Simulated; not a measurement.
# SiNi2: a trial structure relaxed

Where does SiNi2 go from the start given, Li2Pt type (P6/mmm, No. 191)?

Method: DFT PBE, scalar-relativistic, plane waves, PAW.

## (1) The structure to begin with

It takes space group P6/mmm (No. 191, hexagonal). Conventional cell: a = 3.888 Å, b = 3.888 Å, c = 2.472 Å, α = 90.00°, β = 90.00°, γ = 120.00°. Around Si (site symmetry 6/mmm) lie 2 Si at 2.47 Å and 12 Ni at 2.56 Å. Ni (site symmetry -6m2) has 5 Ni at 2.24 to 2.47 Å and 6 Si at 2.56 Å as nearest neighbours.

Structure file:

```
Si Ni
1.0
     3.88801    0.00000    0.00000
    -1.94400    3.36711    0.00000
     0.00000    0.00000    2.47157
Si Ni
1 2
Direct
  0.00000 0.00000 0.00000
  0.33333 0.66667 0.50000
  0.66667 0.33333 0.50000
```

## (2) A first look at the start

File input.yaml:

```yaml
crystal:
  lattice:
    - [3.8880078003, 0.0, 0.0]
    - [-1.9440039001, 3.3671135252, 0.0]
    - [0.0, 0.0, 2.4715698187]
  atoms:
    - { symbol: Si, position: [0.0, 0.0, 0.0] }
    - { symbol: Ni, position: [0.3333333333, 0.6666666667, 0.5], spin: 2.0 }
    - { symbol: Ni, position: [0.6666666667, 0.3333333333, 0.5], spin: 2.0 }
basis:
  ecutwfc: 420
kpoints:
  mp_grid: { grid: [6, 6, 8] }
hamiltonian:
  xc: pbe
scf:
  occupations: { method: gaussian, width: 0.1 }
  lower_state_search: "off"
output:
  forces: true
  stress: true
  eigenvalues: true
  populations: true
magnetization:
  spin_polarized: true
```

Command:

```console
> dft run input.yaml --threads 1 --pin off --max-ram 2560MiB --backend cpu --events-out ev --progress --plain --runs-dir out
```

Standard output, shortened:

```text
[...]
SCF converged after 15 iterations
Magnetization: 0.0000 μB (20.0000 up, 20.0000 down)
Absolute magnetization: 0.0000 μB (∫|ρ↑−ρ↓|, with the PAW one-centre terms)
Spin contamination: 0.0000 ħ² per cell (⟨S²⟩ above its minimum at these occupations)
Per-site moments (μB) at R_I (Å): [(-6.382875319595215e-7, 1.0195225502137502), (5.660556360307354e-7, 0.92595621942613), (5.660556357660087e-7, 0.92595621942613)]
Free energy (F): -12315.473191 eV
[...]
E sigma→0 (E₀):  -12315.468793 eV
Entropy (-TS):   -0.008798 eV (-2.933 meV/atom)
Fermi energy:    17.623388 eV
[...]
--- Forces (eV/Å), atoms counted from 1 ---
  atom   1  Si     0.00000000     0.00000000     0.00000000
  atom   2  Ni     0.00000000    -0.00000000     0.00000000
  atom   3  Ni    -0.00000000     0.00000000     0.00000000
[...]
--- Stress (GPa, compression-positive) ---
       12.073833       0.000000       0.000000
        0.000000      12.073833       0.000000
        0.000000       0.000000       4.244551
  P = ⅓ Tr σ = 9.4641 GPa (94.641 kbar)
--- Band table (eV; the first three rows and the last of 70) ---
  k-point 0 ↑: bands = ["-85.6631", "-85.5997", "-46.2023", "-46.2023", "-45.9708", "-45.9708", "-45.9505", "-45.9023", "4.4753", "12.7105", "12.7105", "13.6737", "14.8634", "14.8634", "14.9066", "16.0010", "16.0010", "16.8919", "16.8919", "18.8182", "20.1837", "20.1837", "20.1960", [...]
--- Löwdin populations: 3 sites ---
  site symbol       q [e]    m [muB]
     0     Si      4.3510    -0.0000
     1     Ni     17.6074     0.0000
     2     Ni     17.6074     0.0000
  spilling = 0.010857 (of n_electrons = 40.000000)
```

Run time: 9 s. Hardware: 1 thread of Arm Neoverse V2, shared host; peak memory 0.32 GiB.

By site:

```
atom  Löwdin electrons
 Si1              4.35
 Ni2             17.61
 Ni3             17.61
```

The Löwdin counts miss 0.43 of the 40 electrons, which the atomic orbitals do not span, so they are no charges.

From the probe: pressure 9.5 GPa, largest force 0.00 eV/Å, gap on this mesh none (metal). Stress or forces are large, so a loose relaxation on a coarse mesh comes first.

## (3) Coarse relaxation

File input.yaml:

```yaml
crystal:
  lattice:
    - [3.8880078003, 0.0, 0.0]
    - [-1.9440039001, 3.3671135252, 0.0]
    - [0.0, 0.0, 2.4715698187]
  atoms:
    - { symbol: Si, position: [0.0, 0.0, 0.0] }
    - { symbol: Ni, position: [0.3333333333, 0.6666666667, 0.5] }
    - { symbol: Ni, position: [0.6666666667, 0.3333333333, 0.5] }
basis:
  ecutwfc: 420
kpoints:
  mp_grid: { grid: [6, 6, 8] }
hamiltonian:
  xc: pbe
scf:
  occupations: { method: gaussian, width: 0.1 }
  lower_state_search: "off"
output:
  forces: true
  stress: true
  eigenvalues: true
relax:
  adjacent_minimum: "off"
  f_tol: 0.04
  max_steps: 70
  cell: { stress_tol: 0.4 }
```

Command:

```console
> dft run input.yaml --threads 1 --pin off --max-ram 2560MiB --backend cpu --events-out ev --progress --plain --runs-dir out
```

Standard output:

```text
Warning: RAYON_NUM_THREADS=1 ignored (pool sized by the plan → 1); use --threads N
Engine: dft, aarch64-unknown-linux-gnu
Pseudopotentials: kind: paw
Pseudopotential: Si, paw, valence charge 4, recommended cutoff 420 eV (normal), Si.paw
Pseudopotential: Ni, paw, valence charge 18, recommended cutoff 420 eV (normal), Ni.paw
Functional definition: PBE
  parameter kappa = 0.804
  parameter beta = 0.06672455060314922
  exchange = pbe_x(kappa = kappa, mu = beta*pi^2/3)
  correlation = pbe_c(beta = beta)
Crystal: 3 atoms, lattice volume = 32.356 Å³
Basis set: ecut = 420 eV, 633 PW (Γ), exchange–correlation on 54×54×36 points (8 copies of the dense FFT grid, shifted against one another)
Bands: 24, of which v1, the nominal top of the filled ones, is band 20 counted from 1 (19 counted from 0)
Symmetry: 24 space group operations
Space group: P6/mmm (ITA 191), of the structure as read, at distance tolerance 3.2e-5 Å
k-points: 35 of 288
Non-local potential: Si, projectors of the file, l = 0: 2, l = 1: 2, l = 2: 2
Non-local potential: Ni, projectors of the file, l = 0: 3, l = 1: 2, l = 2: 3, l = 3: 1
PAW form: soft (Blöchl's): semilocal exchange-correlation on the pseudo side does not see the compensation charge
PAW one-centre angular grid: Si, 110 points (default); XC on 64 Gauss nodes
PAW one-centre angular grid: Ni, 590 points (default); XC on 64 Gauss nodes
Initial density: superposition of atomic densities (neutral atoms: chi_scale 0, normalization atom), corrected by the library's trained network
Initial wavefunctions: pseudopotential atomic-orbital guess
Functional: x = pbe(κ = 0.804, μ = 0.2195149727645171), c = pbe(β = 0.06672455060314922)
SCF iter   1: F=—  HF=-12315.474405 eV  |F-HF|=—  |Δ(HF+E_count)|=         —  Δρ=6.74e-3  dr2=1.55e-2  ethr=1.77e-3  ⟨swp⟩=5.1  Hψ=3151  notcnv=0
preconditioner: auto → none  [metal: Δε(μ)=0.066 eV  Ē_g=7.053 eV  σ=0.100 eV  W_gap=0.35  n_scr=8 (ndim 8)  ℏωp=32.0 eV  f_vac=0.000  D(μ)=1.71/eV (n_scr^D=8)  sad-step TF]
SCF iter   2: F=—  HF=-12315.474286 eV  |F-HF|=—  |Δ(HF+E_count)|=   1.19e-4  Δρ=4.25e-3  dr2=7.10e-3  ethr=3.87e-5  ⟨swp⟩=1.4  Hψ=1162  notcnv=0
SCF iter   3: F=—  HF=-12315.473342 eV  |F-HF|=—  |Δ(HF+E_count)|=   9.44e-4  Δρ=2.12e-3  dr2=9.70e-4  ethr=1.77e-5  ⟨swp⟩=1.9  Hψ=932  notcnv=0
SCF iter   4: F=—  HF=-12315.473205 eV  |F-HF|=—  |Δ(HF+E_count)|=   1.37e-4  Δρ=5.28e-4  dr2=6.44e-5  ethr=2.42e-6  ⟨swp⟩=2.3  Hψ=1295  notcnv=0
SCF iter   5: F=—  HF=-12315.473196 eV  |F-HF|=—  |Δ(HF+E_count)|=   9.45e-6  Δρ=2.47e-4  dr2=2.08e-5  ethr=1.61e-7  ⟨swp⟩=2.0  Hψ=1275  notcnv=0
SCF iter   6: F=—  HF=-12315.473192 eV  |F-HF|=—  |Δ(HF+E_count)|=   3.62e-6  Δρ=1.05e-4  dr2=3.19e-6  ethr=5.20e-8  ⟨swp⟩=1.1  Hψ=840  notcnv=0
SCF iter   7: F=—  HF=-12315.473192 eV  |F-HF|=—  |Δ(HF+E_count)|=   5.31e-7  Δρ=2.15e-5  dr2=1.25e-7  ethr=7.99e-9  ⟨swp⟩=1.7  Hψ=980  notcnv=0
SCF iter   8: F=-12315.473191 eV  HF=-12315.473191 eV  |F-HF|=1.31e-10  |Δ(HF+E_count)|=   1.64e-8  Δρ=1.26e-6  dr2=2.37e-10  ethr=2.50e-10  ⟨swp⟩=4.5  Hψ=3116  notcnv=0
SCF 1 converged in 8 iterations: F = -12315.473191 eV  dr2 = 2.37e-10
relax step   1: F+E_penalty+E_count = -12315.47319149 eV  Δ(F+E_penalty+E_count) = +0.000e0 eV  max|allowed force component| = 1.049e-16 eV/Å  Δτ_max = 0.0000 Å  P = +9.464 GPa  Ω = 32.356 Å³  (8 SCF iters, dr2 threshold 1.00e-7 eV, accepted)
Crystal: 3 atoms, lattice volume = 33.079 Å³
Initial density: handed on by an earlier stage of this run
Initial wavefunctions: those handed on with the density
iter 1 solved again at ethr=2.16e-6 eV; its pass at ethr=3.10e-3 eV (dr2=8.63e-4 eV) is discarded
SCF iter   1: F=—  HF=-12315.510843 eV  |F-HF|=—  |Δ(HF+E_count)|=         —  Δρ=1.82e-3  dr2=8.74e-4  ethr=2.16e-6  ⟨swp⟩=2.3  Hψ=4629  notcnv=0
preconditioner: auto → none  [metal: Δε(μ)=0.056 eV  Ē_g=6.871 eV  σ=0.100 eV  W_gap=0.31  n_scr=8 (ndim 8)  ℏωp=31.6 eV  f_vac=0.000  D(μ)=1.82/eV (n_scr^D=20)]
SCF iter   2: F=—  HF=-12315.510523 eV  |F-HF|=—  |Δ(HF+E_count)|=   3.19e-4  Δρ=5.83e-4  dr2=8.60e-5  ethr=2.16e-6  ⟨swp⟩=2.1  Hψ=1161  notcnv=0
SCF iter   3: F=—  HF=-12315.510481 eV  |F-HF|=—  |Δ(HF+E_count)|=   4.28e-5  Δρ=1.79e-4  dr2=6.10e-6  ethr=2.15e-7  ⟨swp⟩=2.0  Hψ=1244  notcnv=0
iter 4 did not close the SCF: its close was put off for the readings that it lacked (scf_convergence_deferred on its scf_iter line)
SCF iter   4: F=-12315.510478 eV  HF=-12315.510478 eV  |F-HF|=2.39e-8  |Δ(HF+E_count)|=   2.65e-6  Δρ=3.18e-5  dr2=1.25e-7  ethr=1.53e-8  ⟨swp⟩=2.1  Hψ=1260  notcnv=0
iter 5 did not close the SCF: its close was put off for the readings that it lacked (scf_convergence_deferred on its scf_iter line)
SCF iter   5: F=-12315.510478 eV  HF=-12315.510478 eV  |F-HF|=7.09e-9  |Δ(HF+E_count)|=   4.70e-8  Δρ=1.03e-5  dr2=1.04e-8  ethr=3.12e-10  ⟨swp⟩=2.2  Hψ=1519  notcnv=0
SCF iter   6: F=-12315.510478 eV  HF=-12315.510478 eV  |F-HF|=1.78e-10  |Δ(HF+E_count)|=   2.38e-9  Δρ=1.32e-6  dr2=1.90e-10  ethr=2.60e-11  ⟨swp⟩=2.0  Hψ=2744  notcnv=0
SCF 2 converged in 6 iterations: F = -12315.510478 eV  dr2 = 1.90e-10
relax step   2: F+E_penalty+E_count = -12315.51047802 eV  Δ(F+E_penalty+E_count) = -3.729e-2 eV  max|allowed force component| = 3.701e-17 eV/Å  Δτ_max = 0.0000 Å  P = +4.434 GPa  Ω = 33.079 Å³  energy of the carried Pulay correction = -3.054e-4 eV  (6 SCF iters, dr2 threshold 3.00e-7 eV, accepted)
Crystal: 3 atoms, lattice volume = 33.741 Å³
Basis set: ecut = 420 eV, 645 PW (Γ), exchange–correlation on 54×54×36 points (8 copies of the dense FFT grid, shifted against one another)
iter 1 solved again at ethr=1.86e-6 eV; its pass at ethr=3.10e-3 eV (dr2=7.46e-4 eV) is discarded
SCF iter   1: F=—  HF=-12315.522344 eV  |F-HF|=—  |Δ(HF+E_count)|=         —  Δρ=1.66e-3  dr2=7.57e-4  ethr=1.86e-6  ⟨swp⟩=2.1  Hψ=4643  notcnv=0
preconditioner: auto → none  [metal: Δε(μ)=0.056 eV  Ē_g=6.734 eV  σ=0.100 eV  W_gap=0.31  n_scr=8 (ndim 8)  ℏωp=31.3 eV  f_vac=0.000  D(μ)=1.87/eV (n_scr^D=20)]
SCF iter   2: F=—  HF=-12315.522075 eV  |F-HF|=—  |Δ(HF+E_count)|=   2.68e-4  Δρ=5.12e-4  dr2=7.22e-5  ethr=1.86e-6  ⟨swp⟩=2.1  Hψ=1159  notcnv=0
SCF iter   3: F=—  HF=-12315.522043 eV  |F-HF|=—  |Δ(HF+E_count)|=   3.23e-5  Δρ=1.63e-4  dr2=5.48e-6  ethr=1.80e-7  ⟨swp⟩=2.1  Hψ=1245  notcnv=0
iter 4 did not close the SCF: its close was put off for the readings that it lacked (scf_convergence_deferred on its scf_iter line)
SCF iter   4: F=-12315.522041 eV  HF=-12315.522041 eV  |F-HF|=7.59e-9  |Δ(HF+E_count)|=   2.52e-6  Δρ=2.64e-5  dr2=8.96e-8  ethr=1.37e-8  ⟨swp⟩=2.1  Hψ=1203  notcnv=0
iter 5 did not close the SCF: its close was put off for the readings that it lacked (scf_convergence_deferred on its scf_iter line)
SCF iter   5: F=-12315.522041 eV  HF=-12315.522041 eV  |F-HF|=4.98e-9  |Δ(HF+E_count)|=   2.58e-8  Δρ=8.83e-6  dr2=8.95e-9  ethr=2.24e-10  ⟨swp⟩=2.1  Hψ=1535  notcnv=0
SCF iter   6: F=-12315.522041 eV  HF=-12315.522041 eV  |F-HF|=1.93e-10  |Δ(HF+E_count)|=   1.18e-9  Δρ=1.28e-6  dr2=2.01e-10  ethr=2.24e-11  ⟨swp⟩=2.0  Hψ=2712  notcnv=0
SCF 3 converged in 6 iterations: F = -12315.522041 eV  dr2 = 2.01e-10
relax step   3: F+E_penalty+E_count = -12315.52204066 eV  Δ(F+E_penalty+E_count) = -1.156e-2 eV  max|allowed force component| = 8.943e-17 eV/Å  Δτ_max = 0.0000 Å  P = +0.397 GPa  Ω = 33.741 Å³  energy of the carried Pulay correction = -5.790e-4 eV  (6 SCF iters, dr2 threshold 3.00e-7 eV, accepted)
Crystal: 3 atoms, lattice volume = 33.808 Å³
Basis set: ecut = 420 eV, 669 PW (Γ), exchange–correlation on 54×54×36 points (8 copies of the dense FFT grid, shifted against one another)
iter 1 solved again at ethr=2.97e-8 eV; its pass at ethr=3.10e-3 eV (dr2=1.19e-5 eV) is discarded
SCF iter   1: F=—  HF=-12315.522122 eV  |F-HF|=—  |Δ(HF+E_count)|=         —  Δρ=1.70e-4  dr2=8.09e-6  ethr=2.97e-8  ⟨swp⟩=2.8  Hψ=4508  notcnv=0
preconditioner: auto → none  [metal: Δε(μ)=0.058 eV  Ē_g=6.723 eV  σ=0.100 eV  W_gap=0.32  n_scr=8 (ndim 8)  ℏωp=31.3 eV  f_vac=0.000  D(μ)=1.85/eV (n_scr^D=20)]
SCF iter   2: F=—  HF=-12315.522123 eV  |F-HF|=—  |Δ(HF+E_count)|=   1.01e-6  Δρ=5.41e-5  dr2=8.00e-7  ethr=2.02e-8  ⟨swp⟩=2.1  Hψ=1151  notcnv=0
iter 3 did not close the SCF: its close was put off for the readings that it lacked (scf_convergence_deferred on its scf_iter line)
SCF iter   3: F=-12315.522122 eV  HF=-12315.522122 eV  |F-HF|=4.36e-8  |Δ(HF+E_count)|=   3.74e-7  Δρ=1.81e-5  dr2=6.46e-8  ethr=2.00e-9  ⟨swp⟩=2.1  Hψ=1231  notcnv=0
iter 4 did not close the SCF: its close was put off for the readings that it lacked (scf_convergence_deferred on its scf_iter line)
SCF iter   4: F=-12315.522122 eV  HF=-12315.522122 eV  |F-HF|=9.46e-11  |Δ(HF+E_count)|=   2.72e-8  Δρ=2.71e-6  dr2=8.60e-10  ethr=1.62e-10  ⟨swp⟩=2.0  Hψ=1209  notcnv=0
iter 5 did not close the SCF: its close was put off for the readings that it lacked (scf_convergence_deferred on its scf_iter line)
SCF iter   5: F=-12315.522122 eV  HF=-12315.522122 eV  |F-HF|=3.82e-11  |Δ(HF+E_count)|=  2.22e-10  Δρ=8.91e-7  dr2=9.68e-11  ethr=2.15e-12  ⟨swp⟩=2.1  Hψ=1530  notcnv=0
SCF iter   6: F=-12315.522122 eV  HF=-12315.522122 eV  |F-HF|=5.46e-12  |Δ(HF+E_count)|=  1.82e-12  Δρ=1.56e-7  dr2=3.19e-12  ethr=1.00e-12  ⟨swp⟩=1.4  Hψ=1835  notcnv=0
SCF 4 converged in 6 iterations: F = -12315.522122 eV  dr2 = 3.19e-12
relax step   4: F+E_penalty+E_count = -12315.52212239 eV  Δ(F+E_penalty+E_count) = -8.174e-5 eV  max|allowed force component| = 2.035e-16 eV/Å  Δτ_max = 0.0000 Å  P = +0.018 GPa  Ω = 33.808 Å³  energy of the carried Pulay correction = -6.063e-4 eV  (6 SCF iters, dr2 threshold 3.00e-7 eV, accepted)
Initial wavefunctions: pseudopotential atomic-orbital guess (no wavefunctions were taken with the density)
iter 1 solved again at ethr=2.13e-7 eV; its pass at ethr=3.10e-3 eV (dr2=8.53e-5 eV) is discarded
SCF iter   1: F=—  HF=-12315.522122 eV  |F-HF|=—  |Δ(HF+E_count)|=         —  Δρ=9.53e-4  dr2=6.55e-6  ethr=2.13e-7  ⟨swp⟩=3.0  Hψ=5615  notcnv=0
SCF iter   2: F=—  HF=-12315.522545 eV  |F-HF|=—  |Δ(HF+E_count)|=   4.23e-4  Δρ=4.77e-4  dr2=1.68e-6  ethr=1.64e-8  ⟨swp⟩=1.0  Hψ=840  notcnv=0
SCF iter   3: F=—  HF=-12315.522685 eV  |F-HF|=—  |Δ(HF+E_count)|=   1.40e-4  Δρ=2.65e-5  dr2=6.51e-8  ethr=4.20e-9  ⟨swp⟩=1.0  Hψ=840  notcnv=0
iter 4 did not close the SCF: its close was put off for the readings that it lacked (scf_convergence_deferred on its scf_iter line)
SCF iter   4: F=-12315.522685 eV  HF=-12315.522685 eV  |F-HF|=7.26e-9  |Δ(HF+E_count)|=   1.64e-7  Δρ=3.72e-6  dr2=2.82e-10  ethr=1.63e-10  ⟨swp⟩=2.1  Hψ=1418  notcnv=0
iter 5 did not close the SCF: its close was put off for the readings that it lacked (scf_convergence_deferred on its scf_iter line)
SCF iter   5: F=-12315.522685 eV  HF=-12315.522685 eV  |F-HF|=4.91e-11  |Δ(HF+E_count)|=   7.49e-9  Δρ=5.18e-7  dr2=2.57e-11  ethr=1.00e-12  ⟨swp⟩=2.3  Hψ=1523  notcnv=0
SCF iter   6: F=-12315.522685 eV  HF=-12315.522685 eV  |F-HF|=3.64e-12  |Δ(HF+E_count)|=  5.46e-11  Δρ=5.04e-8  dr2=2.42e-13  ethr=1.00e-12  ⟨swp⟩=2.1  Hψ=2504  notcnv=0
SCF 5 converged in 6 iterations: F = -12315.522685 eV  dr2 = 2.42e-13
relax step   5: F+E_penalty+E_count = -12315.52268519 eV  Δ(F+E_penalty+E_count) = -5.628e-4 eV  max|allowed force component| = 2.344e-16 eV/Å  Δτ_max = 0.0000 Å  P = +0.013 GPa  Ω = 33.808 Å³  stress off target by 2.39e-2 GPa  SCF on the basis re-selected at this cell (its energy is not comparable with the rows above)  (6 SCF iters)
basis re-selected at this cell: Δ(F+E_penalty+E_count) = -5.628e-4 eV, ΔP = -0.004 GPa vs the last step (what re-selecting the basis moved, of the pressure what is left beyond the Pulay correction that the steps carried, after the strain that the cell walked since its last selection, with what the two solves' SCF thresholds leave and, on support functions, any second-order correction that the steps lacked; it is no measure of the basis error at this ecutwfc). This SCF's stress stands 2.39e-2 GPa from its target on what of the cell is left free (relax.cell.stress_tol is 4.00e-1 GPa) and its largest allowed force component is 2.34e-16 eV/Å (relax.f_tol is 4.00e-2 eV/Å): within both
SCF converged after 6 iterations
Free energy (F): -12315.522685 eV
Harris-Foulkes:  -12315.522685 eV  (|F-HF|=3.64e-12)
Internal energy: -12315.513427 eV  (E = F + TS)
E sigma→0 (E₀):  -12315.518056 eV
Entropy (-TS):   -0.009259 eV (-3.086 meV/atom)
Fermi energy:    16.692382 eV
--- Per-component energies (eV) ---
  E_band       = -582.266378
  E_kinetic    = 612.923298
  E_local      = -8329.539280  (includes V_loc(G=0)·N_el)
  E_nonlocal   = 1302.292581
  E_hartree    = 3582.756216
  E_xc         = -226.447537
  E_vxc        = -267.872141  (∫ρ·V_xc dr)
  E_paw        = -3778.934759  (= ΣΔE_a)
  E_vpaw       = -1065.584427  (= ΣTr[D̂ρ^β])
  E_aug_tail   = 0.001112  (compensation charges beyond the density's cutoff)
  E_ewald      = -5478.565058
  E_smearing   = -0.009259  (= −TS)
  E_closure    = -0.000000  (closes the sum)
  Σ components = -12315.522685   (vs F -12315.522685, Δ=0.00e0)
--- Forces (eV/Å), atoms counted from 1 ---
  atom   1  Si    -0.00000000     0.00000000     0.00000000
  atom   2  Ni     0.00000000    -0.00000000     0.00000000
  atom   3  Ni    -0.00000000     0.00000000     0.00000000
  max |Σ_I F_I| component: 9.25e-17 eV/Å
--- Stress (GPa, compression-positive) ---
        0.023924       0.000000       0.000000
        0.000000       0.023924       0.000000
        0.000000       0.000000      -0.007553
  P = ⅓ Tr σ = 0.0134 GPa (0.134 kbar)
--- Band table (eV; the first three rows and the last of 35) ---
  k-point 0: bands = ["-86.4753", "-86.4254", "-46.9909", "-46.9909", "-46.8012", "-46.8012", "-46.7756", "-46.7372", "3.8948", "11.9916", "11.9916", "12.9676", "14.0588", "14.1025", "14.1025", "15.2462", "15.2462", "16.0423", "16.0423", "17.5550", "19.0752", "19.0752", "19.1573", "19.1573"]
  k-point 1: bands = ["-86.4735", "-86.4237", "-46.9890", "-46.9890", "-46.7997", "-46.7997", "-46.7941", "-46.7545", "4.2716", "12.1857", "12.1857", "13.1242", "14.0247", "14.0247", "14.4064", "14.9837", "14.9837", "15.8677", "15.8677", "17.7743", "19.2380", "19.2380", "19.8437", "19.8437"]
  k-point 2: bands = ["-86.4692", "-86.4196", "-46.9844", "-46.9844", "-46.8387", "-46.7961", "-46.7961", "-46.7960", "5.3823", "12.7215", "12.7215", "13.2056", "13.6940", "13.6940", "14.7195", "14.7195", "15.3140", "15.4349", "15.4349", "17.9746", "19.6969", "19.6969", "19.7086", "21.4856"]
  k-point 34: bands = ["-86.4385", "-86.4385", "-46.9993", "-46.8848", "-46.8848", "-46.8780", "-46.8780", "-46.7696", "10.1814", "10.6857", "12.4128", "12.4128", "13.8706", "13.8706", "14.6592", "15.4943", "15.5779", "15.5779", "16.5208", "16.5957", "17.7482", "17.7482", "18.8755", "18.8755"]
--- Relaxed structure (4 steps of the walk, 4 accepted, 1 SCFs on fresh bases) ---
  F+E_penalty+E_count = -12315.52268519 eV   max|allowed force component| = 2.344e-16 eV/Å   (the final SCF, on the basis selected at the relaxed cell)
  cell:  # Å, volume = 33.8075 Å³
    - [3.9671233807310324, -2.945500671313391e-11, 0.0]
    - [-1.9835616903400077, 3.4356296276750076, 0.0]
    - [0.0, 0.0, 2.480453841490647]
  atoms:
    - { symbol: Si, position: [9.244036602976233e-36, -4.6870786550647667e-35, 0.0] }
    - { symbol: Ni, position: [0.3333333333333333, 0.6666666666666666, 0.49999999999999994] }
    - { symbol: Ni, position: [0.6666666666666667, 0.33333333333333337, 0.49999999999999994] }
```

It took 12 s on 1 thread of Arm Neoverse V2, shared host; peak memory 0.31 GiB.

The steps of the relaxation:

| step | energy from step 1 (eV/cell) | largest force component (eV/Å) | pressure (GPa) | volume (Å³) |
| --- | --- | --- | --- | --- |
| 1 | 0.0000 | 0.0000 | 9.46 | 32.36 |
| 2 | -0.0373 | 0.0000 | 4.43 | 33.08 |
| 3 | -0.0489 | 0.0000 | 0.40 | 33.74 |
| 4 | -0.0489 | 0.0000 | 0.02 | 33.81 |
| 5 | -0.0495 | 0.0000 | 0.01 | 33.81 |

Step 1 is the start. Step 5 repeats the geometry before it on a plane-wave basis chosen anew for that cell, so its energy need not be comparable with the rows above.

|  | before | after | change |
| --- | --- | --- | --- |
| a (Å) | 3.888 | 3.967 | +2.0 % |
| b (Å) | 3.888 | 3.967 | +2.0 % |
| c (Å) | 2.472 | 2.480 | +0.4 % |
| volume (Å³/atom) | 10.79 | 11.27 | +4.5 % |
| shortest distance (Å) | 2.245 | 2.290 | +2.0 % |
| space group (0.01 Å) | P6/mmm | P6/mmm | same |

Forces and stress were held to the start's 24 operations: a distortion of lower symmetry was not tested.

(Part 1 of 2 ends here.)
